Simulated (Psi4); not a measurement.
# B3LYP/6-31G(d) (Cartesian functions) run of CH5FOSi (SMILES CO[SiH2]F), part 2 of 2

Psi4 1.11. Earlier steps stand in the parts before.

### Step 3. The doublet cation: a single-point energy at UB3LYP/6-31G(d) (Cartesian functions)

ch5fosi.json

```json
{
 "schema_name": "qcschema_input",
 "schema_version": 1,
 "molecule": {
  "schema_name": "qcschema_molecule",
  "schema_version": 2,
  "symbols": ["C", "O", "Si", "F", "H", "H", "H", "H", "H"],
  "geometry": [-0.52950126, 2.17450785, -1.30088746, -1.40520035, -0.12132042, -0.26078221, 0.31917474, -2.13104415, 1.28482479, 2.2714508, -3.52471717, -0.54820955, 0.35829207, 1.85004188, -3.13845715, -2.1465399, 3.4272073, -1.5552446, 0.83790456, 3.10576489, -0.05480206, -1.41389309, -4.04722644, 2.32795361, 1.87536421, -0.82051908, 3.21310133],
  "molecular_charge": 1,
  "molecular_multiplicity": 2,
  "fix_symmetry": "c1",
  "fix_com": true,
  "fix_orientation": true
 },
 "driver": "energy",
 "model": {
  "method": "b3lyp",
  "basis": "6-31G*"
 },
 "keywords": {
  "reference": "uks",
  "puream": false,
  "e_convergence": 1e-09,
  "d_convergence": 1e-08,
  "scf_type": "pk",
  "dft_radial_points": 99,
  "dft_spherical_points": 590,
  "maxiter": 100,
  "scf_properties": ["WIBERG_LOWDIN_INDICES", "LOWDIN_CHARGES", "DIPOLE"]
 }
}
```

Command:

```
$ psi4 --qcschema ch5fosi.json -n 1 --memory 2200MB
```

stdout:

```text
Psi4 1.11 release

   => Loading Basis Set <=

    Name: 6-31G*
    Role: ORBITAL
    Keyword: BASIS

         ---------------------------------------------------------
                                   SCF
                              UKS Reference
                        1 Threads,   2098 MiB Core
         ---------------------------------------------------------

  ==> Geometry <==

    Molecular point group: c1
    Full point group: C1

    Geometry (in Bohr), charge = 1, multiplicity = 2:

       Center              X                  Y                   Z               Mass
    ------------   -----------------  -----------------  -----------------  -----------------
         C           -0.529501260000     2.174507850000    -1.300887460000    12.000000000000
         O           -1.405200350000    -0.121320420000    -0.260782210000    15.994914619570
         SI           0.319174740000    -2.131044150000     1.284824790000    27.976926534650
         F            2.271450800000    -3.524717170000    -0.548209550000    18.998403162730
         H            0.358292070000     1.850041880000    -3.138457150000     1.007825032230
         H           -2.146539900000     3.427207300000    -1.555244600000     1.007825032230
         H            0.837904560000     3.105764890000    -0.054802060000     1.007825032230
         H           -1.413893090000    -4.047226440000     2.327953610000     1.007825032230
         H            1.875364210000    -0.820519080000     3.213101330000     1.007825032230

  Running in c1 symmetry.

  Rotational constants: A =      0.40908  B =      0.09996  C =      0.08960 [cm^-1]
  Rotational constants: A =  12264.00559  B =   2996.77239  C =   2686.07115 [MHz]
  Nuclear repulsion =  182.271974624346029

  Charge       = 1
  Multiplicity = 2
  Electrons    = 41
  Nalpha       = 21
  Nbeta        = 20

  ==> Algorithm <==

  SCF Algorithm Type is PK.
  DIIS enabled.
  MOM disabled.
  Fractional occupation disabled.
  Guess Type is SAD.
  Energy threshold   = 1.00e-09
  Density threshold  = 1.00e-08
  Integral threshold = 1.00e-12

  ==> Primary Basis <==

  Basis Set: 6-31G*
    Blend: 6-31G*
    Number of shells: 36
    Number of basis functions: 74
    Number of Cartesian functions: 74
    Spherical Harmonics?: false
    Max angular momentum: 2

  ==> DFT Potential <==

   => LibXC <=

    Version 7.1.2

   => Composite Functional: B3LYP <=

    B3LYP Hyb-GGA Exchange-Correlation Functional

    Deriv               =              1
    GGA                 =           TRUE
    Meta                =          FALSE

    Exchange Hybrid     =           TRUE
    MP2 Hybrid          =          FALSE

   => Exchange Functionals <=

    0.0800   Slater exchange
    0.7200         Becke 88

   => Exact (HF) Exchange <=

    0.2000               HF

   => Correlation Functionals <=

    0.1900   Vosko, Wilk & Nusair (VWN5_RPA)
    0.8100   Lee, Yang & Parr

   => LibXC Density Thresholds  <==

    XC_HYB_GGA_XC_B3LYP:  1.00E-15

   => Molecular Quadrature <=

    Radial Scheme          =       TREUTLER
    Pruning Scheme         =           NONE
    Nuclear Scheme         =       TREUTLER

    Blocking Scheme        =         OCTREE
    BS radius alpha        =              1
    Pruning alpha          =              1
    Radial Points          =             99
    Spherical Points       =            590
    Total Points           =         499684
    Total Blocks           =           3528
    Max Points             =            256
    Max Functions          =             72
    Weights Tolerance      =       1.00E-15

  ==> Integral Setup <==

  Using in-core PK algorithm.
   Calculation information:
      Number of atoms:                   9
      Number of AO shells:              36
      Number of primitives:             92
      Number of atomic orbitals:        74
      Number of basis functions:        74

      Integral cutoff                 1.00e-12
      Number of threads:                 1

  Performing in-core PK
  Using 7703400 doubles for integral storage.
  We computed 205976 shell quartets total.
  Whereas there are 222111 unique shell quartets.

  ==> DiskJK: Disk-Based J/K Matrices <==

    J tasked:                  Yes
    K tasked:                  Yes
    wK tasked:                  No
    Memory [MiB]:              692
    Schwarz Cutoff:          1E-12

  Cached 100.0% of DFT collocation blocks in 0.860 [GiB].

  Minimum eigenvalue in the overlap matrix is 6.6426305609E-03.
  Reciprocal condition number of the overlap matrix is 1.0416726809E-03.
    Using symmetric orthogonalization.

  ==> Pre-Iterations <==

  SCF Guess: Superposition of Atomic Densities via on-the-fly atomic UHF (no occupation information).

   -------------------------
    Irrep   Nso     Nmo
   -------------------------
     A         74      74
   -------------------------
    Total      74      74
   -------------------------

  ==> Iterations <==

                        Total Energy        Delta E     RMS |[F,P]|

   @UKS iter SAD:  -505.14260185022817   -5.05143e+02   0.00000e+00
   @UKS iter   1:  -505.15961668799184   -1.70148e-02   8.66885e-03 DIIS/ADIIS
   @UKS iter   2:  -504.62548914027207    5.34128e-01   1.71978e-02 DIIS/ADIIS
   @UKS iter   3:  -505.33548149516389   -7.09992e-01   2.65701e-03 DIIS/ADIIS
   @UKS iter   4:  -505.34335805340447   -7.87656e-03   2.38145e-03 DIIS/ADIIS
   @UKS iter   5:  -505.35441108724797   -1.10530e-02   5.51877e-04 DIIS/ADIIS
   @UKS iter   6:  -505.35465445758359   -2.43370e-04   5.13366e-04 DIIS/ADIIS
   @UKS iter   7:  -505.35532193658446   -6.67479e-04   1.71324e-04 DIIS/ADIIS
   @UKS iter   8:  -505.35543461160728   -1.12675e-04   3.38746e-05 DIIS
   @UKS iter   9:  -505.35545009006245   -1.54785e-05   2.42522e-05 DIIS
   @UKS iter  10:  -505.35545910253893   -9.01248e-06   1.22921e-05 DIIS
   @UKS iter  11:  -505.35546748471478   -8.38218e-06   4.87619e-06 DIIS
   @UKS iter  12:  -505.35546946936506   -1.98465e-06   3.37454e-06 DIIS
   @UKS iter  13:  -505.35546966292264   -1.93558e-07   6.86244e-07 DIIS
   @UKS iter  14:  -505.35546966632415   -3.40151e-09   2.86492e-07 DIIS
   @UKS iter  15:  -505.35546966680391   -4.79758e-10   6.81999e-08 DIIS
   @UKS iter  16:  -505.35546966682989   -2.59774e-11   3.86946e-08 DIIS
   @UKS iter  17:  -505.35546966683557   -5.68434e-12   1.11099e-08 DIIS
   @UKS iter  18:  -505.35546966683614   -5.68434e-13   4.07519e-09 DIIS
  Energy and wave function converged.

  ==> Post-Iterations <==

   Electrons on quadrature grid:
      Nalpha   =   21.0000004565 ; deviation = 4.565e-07
      Nbeta    =   20.0000004170 ; deviation = 4.170e-07
      Ntotal   =   41.0000008736 ; deviation = 8.736e-07

   @Spin Contamination Metric:   5.750112589E-03
   @S^2 Expected:                7.500000000E-01
   @S^2 Observed:                7.557501126E-01
   @S   Expected:                5.000000000E-01
   @S   Observed:                5.000000000E-01

    Orbital Energies [Eh]
    ---------------------

    Alpha Occupied:

       1A    -66.432155     2A    -24.908605     3A    -19.511953
       4A    -10.494943     5A     -5.578553     6A     -3.939533
       7A     -3.936952     8A     -3.934990     9A     -1.397262
      10A     -1.354474    11A     -0.972891    12A     -0.824049
      13A     -0.763512    14A     -0.741190    15A     -0.730859
      16A     -0.669157    17A     -0.654600    18A     -0.631381
      19A     -0.621522    20A     -0.601470    21A     -0.576779

    Alpha Virtual:

      22A     -0.184966    23A     -0.176887    24A     -0.117204
      25A     -0.107280    26A     -0.073492    27A     -0.065684
      28A     -0.056221    29A     -0.030601    30A     -0.003442
      31A      0.027541    32A      0.105894    33A      0.129252
      34A      0.253712    35A      0.309255    36A      0.340648
      37A      0.369241    38A      0.421285    39A      0.434432
      40A      0.518614    41A      0.590749    42A      0.602264
      43A      0.653084    44A      0.717718    45A      0.747814
      46A      0.785253    47A      0.822741    48A      0.854640
      49A      0.890433    50A      0.928384    51A      1.075644
      52A      1.100131    53A      1.138935    54A      1.213847
      55A      1.261064    56A      1.368880    57A      1.448342
      58A      1.511909    59A      1.636482    60A      1.639703
      61A      1.766817    62A      1.795888    63A      1.819168
      64A      1.865697    65A      1.873568    66A      2.070837
      67A      2.110643    68A      2.362255    69A      2.459392
      70A      2.646852    71A      2.671581    72A      3.478945
      73A      3.961956    74A      3.976728

    Beta Occupied:

       1A    -66.432250     2A    -24.907249     3A    -19.497254
       4A    -10.494357     5A     -5.578726     6A     -3.939612
       7A     -3.937316     8A     -3.934745     9A     -1.393269
      10A     -1.320938    11A     -0.961526    12A     -0.809758
      13A     -0.731227    14A     -0.722912    15A     -0.712048
      16A     -0.655719    17A     -0.645598    18A     -0.624392
      19A     -0.594269    20A     -0.558819

    Beta Virtual:

      21A     -0.498430    22A     -0.179939    23A     -0.172743
      24A     -0.111872    25A     -0.094150    26A     -0.069163
      27A     -0.060303    28A     -0.050274    29A     -0.024078
      30A     -0.001681    31A      0.031282    32A      0.106804
      33A      0.131692    34A      0.256158    35A      0.320521
      36A      0.344054    37A      0.373474    38A      0.425454
      39A      0.439469    40A      0.526839    41A      0.595257
      42A      0.614859    43A      0.665859    44A      0.723808
      45A      0.766222    46A      0.806855    47A      0.833246
      48A      0.869051    49A      0.907669    50A      0.937059
      51A      1.079322    52A      1.101838    53A      1.142853
      54A      1.229667    55A      1.274452    56A      1.381233
      57A      1.452828    58A      1.532937    59A      1.638542
      60A      1.641731    61A      1.775479    62A      1.800489
      63A      1.827364    64A      1.869750    65A      1.890107
      66A      2.079610    67A      2.126086    68A      2.375162
      69A      2.467790    70A      2.649683    71A      2.672363
      72A      3.500080    73A      3.964397    74A      3.979245

    Final Occupation by Irrep:
              A
    DOCC [    20 ]
    SOCC [     1 ]
    NA   [    21 ]
    NB   [    20 ]

  @UKS Final Energy:  -505.35546966683614

   => Energetics <=

    Nuclear Repulsion Energy =            182.2719746243460293
    One-Electron Energy =               -1050.3720026103264900
    Two-Electron Energy =                 400.6971109683794339
    DFT Exchange-Correlation Energy =     -37.9525526492351659
    Empirical Dispersion Energy =           0.0000000000000000
    VV10 Nonlocal Energy =                  0.0000000000000000
    Total Energy =                       -505.3554696668361430

  UHF NO Occupations:
  HONO-2 :   19  A 1.9996623
  HONO-1 :   20  A 1.9980465
  HONO-0 :   21  A 1.0000000
  LUNO+0 :   22  A 0.0019535
  LUNO+1 :   23  A 0.0003377
  LUNO+2 :   24  A 0.0002084
  LUNO+3 :   25  A 0.0001320

Computation Completed

Properties will be evaluated at   0.000000,   0.000000,   0.000000 [a0]

Properties computed using the SCF density matrix

 Multipole Moments:

 ------------------------------------------------------------------------------------
     Multipole            Electronic (a.u.)      Nuclear  (a.u.)        Total (a.u.)
 ------------------------------------------------------------------------------------

 L = 1.  Multiply by 2.5417464519 to convert [e a0] to [Debye]
 Dipole X            :        -10.0889631           10.0040211           -0.0849421
 Dipole Y            :         46.3030265          -45.9653203            0.3377062
 Dipole Z            :         -3.5255529            3.9546298            0.4290769
 Magnitude           :                                                    0.5526008

 ------------------------------------------------------------------------------------
  Lowdin Charges: (a.u.)
   Center  Symbol    Alpha    Beta     Spin     Total
       1     C     3.13516  3.09003  0.04513 -0.22519
       2     O     4.33122  3.78710  0.54412 -0.11832
       3    SI     6.61916  6.59389  0.02527  0.78695
       4     F     4.65659  4.61443  0.04216 -0.27102
       5     H     0.40799  0.34638  0.06160  0.24563
       6     H     0.39278  0.39245  0.00033  0.21476
       7     H     0.41423  0.35408  0.06015  0.23170
       8     H     0.50274  0.44757  0.05517  0.04968
       9     H     0.54013  0.37407  0.16606  0.08580

  Total alpha = 21.00000, Total beta = 20.00000, Total charge =  1.00000

  Wiberg Bond Indices using Orthogonal Lowdin Orbitals:

  Total Bond Index:
  Irrep: 1 Size: 9 x 9

                 1                   2                   3                   4                   5

    1     0.00000000000000     1.16326597985748     0.07458049154345     0.00975906172191     0.84841852291199
    2     1.16326597985748     0.00000000000000     1.06304000931227     0.08019589910253     0.04782986197725
    3     0.07458049154345     1.06304000931227     0.00000000000000     1.13133564578421     0.01632270996063
    4     0.00975906172191     0.08019589910253     1.13133564578421     0.00000000000000     0.00532832499456
    5     0.84841852291199     0.04782986197725     0.01632270996063     0.00532832499456     0.00000000000000
    6     0.92391167812761     0.02664918745064     0.00794226064218     0.00051899891352     0.00658468890780
    7     0.86070654187611     0.04351576413981     0.01941824406653     0.00344251250583     0.00937732231947
    8     0.01612863141747     0.06537070596899     0.86828884687246     0.03091779766976     0.00589153839284
    9     0.02435764857663     0.09275131835357     0.79985721326955     0.02224845589174     0.01221667970600

                 6                   7                   8                   9

    1     0.92391167812761     0.86070654187611     0.01612863141747     0.02435764857663
    2     0.02664918745064     0.04351576413981     0.06537070596899     0.09275131835357
    3     0.00794226064218     0.01941824406653     0.86828884687246     0.79985721326955
    4     0.00051899891352     0.00344251250583     0.03091779766976     0.02224845589174
    5     0.00658468890780     0.00937732231947     0.00589153839284     0.01221667970600
    6     0.00000000000000     0.00692012893620     0.00016540911226     0.00046426429405
    7     0.00692012893620     0.00000000000000     0.00581632439217     0.01062053706272
    8     0.00016540911226     0.00581632439217     0.00000000000000     0.01146336214305
    9     0.00046426429405     0.01062053706272     0.01146336214305     0.00000000000000

  Alpha Contribution:
  Irrep: 1 Size: 9 x 9

                 1                   2                   3                   4                   5

    1     0.00000000000000     0.52495483493874     0.02941251212792     0.00149858302613     0.46739330347901
    2     0.52495483493874     0.00000000000000     0.49502981521241     0.01944340861856     0.01406063755054
    3     0.02941251212792     0.49502981521241     0.00000000000000     0.55319209002018     0.00391978611822
    4     0.00149858302613     0.01944340861856     0.55319209002018     0.00000000000000     0.00021054520958
    5     0.46739330347901     0.01406063755054     0.00391978611822     0.00021054520958     0.00000000000000
    6     0.46320834283596     0.01270142154738     0.00374744761032     0.00016073793776     0.00331308023647
    7     0.46516244092236     0.01476330217285     0.00710096063847     0.00021708806020     0.00336684438584
    8     0.00487505500502     0.01000147663454     0.46325870515474     0.01669004579195     0.00005300336574
    9     0.00138124205965     0.01422198100142     0.45891658317573     0.01698643608494     0.00003885192509

                 6                   7                   8                   9

    1     0.46320834283596     0.46516244092236     0.00487505500502     0.00138124205965
    2     0.01270142154738     0.01476330217285     0.01000147663454     0.01422198100142
    3     0.00374744761032     0.00710096063847     0.46325870515474     0.45891658317573
    4     0.00016073793776     0.00021708806020     0.01669004579195     0.01698643608494
    5     0.00331308023647     0.00336684438584     0.00005300336574     0.00003885192509
    6     0.00000000000000     0.00331872746630     0.00016307167403     0.00000292914937
    7     0.00331872746630     0.00000000000000     0.00006023388892     0.00063080144648
    8     0.00016307167403     0.00006023388892     0.00000000000000     0.01004368886564
    9     0.00000292914937     0.00063080144648     0.01004368886564     0.00000000000000

  Beta Contribution:
  Irrep: 1 Size: 9 x 9

                 1                   2                   3                   4                   5

    1     0.00000000000000     0.63831114491874     0.04516797941553     0.00826047869578     0.38102521943297
    2     0.63831114491874     0.00000000000000     0.56801019409986     0.06075249048397     0.03376922442671
    3     0.04516797941553     0.56801019409986     0.00000000000000     0.57814355576403     0.01240292384241
    4     0.00826047869578     0.06075249048397     0.57814355576403     0.00000000000000     0.00511777978498
    5     0.38102521943297     0.03376922442671     0.01240292384241     0.00511777978498     0.00000000000000
    6     0.46070333529164     0.01394776590327     0.00419481303186     0.00035826097576     0.00327160867132
    7     0.39554410095375     0.02875246196695     0.01231728342806     0.00322542444563     0.00601047793363
    8     0.01125357641245     0.05536922933446     0.40503014171772     0.01422775187781     0.00583853502710
    9     0.02297640651699     0.07852933735215     0.34094063009382     0.00526201980680     0.01217782778091

                 6                   7                   8                   9

    1     0.46070333529164     0.39554410095375     0.01125357641245     0.02297640651699
    2     0.01394776590327     0.02875246196695     0.05536922933446     0.07852933735215
    3     0.00419481303186     0.01231728342806     0.40503014171772     0.34094063009382
    4     0.00035826097576     0.00322542444563     0.01422775187781     0.00526201980680
    5     0.00327160867132     0.00601047793363     0.00583853502710     0.01217782778091
    6     0.00000000000000     0.00360140146991     0.00000233743823     0.00046133514468
    7     0.00360140146991     0.00000000000000     0.00575609050325     0.00998973561624
    8     0.00000233743823     0.00575609050325     0.00000000000000     0.00141967327740
    9     0.00046133514468     0.00998973561624     0.00141967327740     0.00000000000000

  Atomic Valences:

 #  #
 Irrep: 1
      1:    3.921128556032655
      2:    2.582618726162537
      3:    3.980785421451285
      4:    1.283746696584071
      5:    0.951969649170529
      6:    0.973156616384260
      7:    0.959817375298839
      8:    1.004042615968999
      9:    0.973979479297312

	total time  =         31 seconds =       0.52 minutes

    Psi4 run time: 0:00:30.43
```

The result, in JSON:

```text
{
 "driver": "energy",
 "model": {
  "method": "b3lyp",
  "basis": "6-31G*"
 },
 "success": true,
 "return_result": -505.35546966683614,
 "properties": {
  "calcinfo_nbasis": 74,
  "calcinfo_nmo": 74,
  "calcinfo_nalpha": 21,
  "calcinfo_nbeta": 20,
  "calcinfo_natom": 9,
  "nuclear_repulsion_energy": 182.27197462434603,
  "return_energy": -505.35546966683614,
  "scf_one_electron_energy": -1050.3720026103265,
  "scf_two_electron_energy": 400.69711096837943,
  "scf_xc_energy": -37.952552649235166,
  "scf_dipole_moment": [-0.08494206233487667, 0.3377061907335488, 0.4290769041388467],
  "scf_total_energy": -505.35546966683614,
  "scf_iterations": 18
 }
}
```

Wall time 32 s (1 thread of Intel Xeon 6975P-C (Granite Rapids), shared host); peak memory 1.2 GiB.

### Step 4. Summary of results

What follows sums up all 2 parts.

Level: B3LYP/6-31G* (Cartesian functions).

| quantity | value |
| --- | --- |
| singlet CH5FOSi: total energy | -505.75777 Eh |
| singlet CH5FOSi: dipole moment | 1.61 D |
| singlet CH5FOSi: HOMO energy | -8.27 eV |
| singlet CH5FOSi: LUMO energy | 1.08 eV |
| singlet CH5FOSi: HOMO–LUMO gap | 9.36 eV |
| singlet CH5FOSi: largest force on an atom | 0.573 eV/Å |
| doublet cation: total energy | -505.35547 Eh |
| doublet cation: HOMO energy (highest over α and β) | -15.21 eV |
| doublet cation: LUMO energy (lowest over α and β) | -13.56 eV |
| doublet cation: ⟨S²⟩ | 0.756 |
| vertical ionisation energy (to the doublet cation) | 10.947 eV |

What this shows: Removing an electron at fixed nuclei costs 10.95 eV (1056 kJ/mol). The largest force (singlet CH5FOSi) is 0.57 eV/Å: the shape isn't a stationary point for this species at this level. −ε(HOMO) before ionisation, 8.27 eV, is 2.67 eV below this ionisation energy. With no_com the log's rotational constants are taken about the origin, not the centre of mass, so they aren't the molecule's.
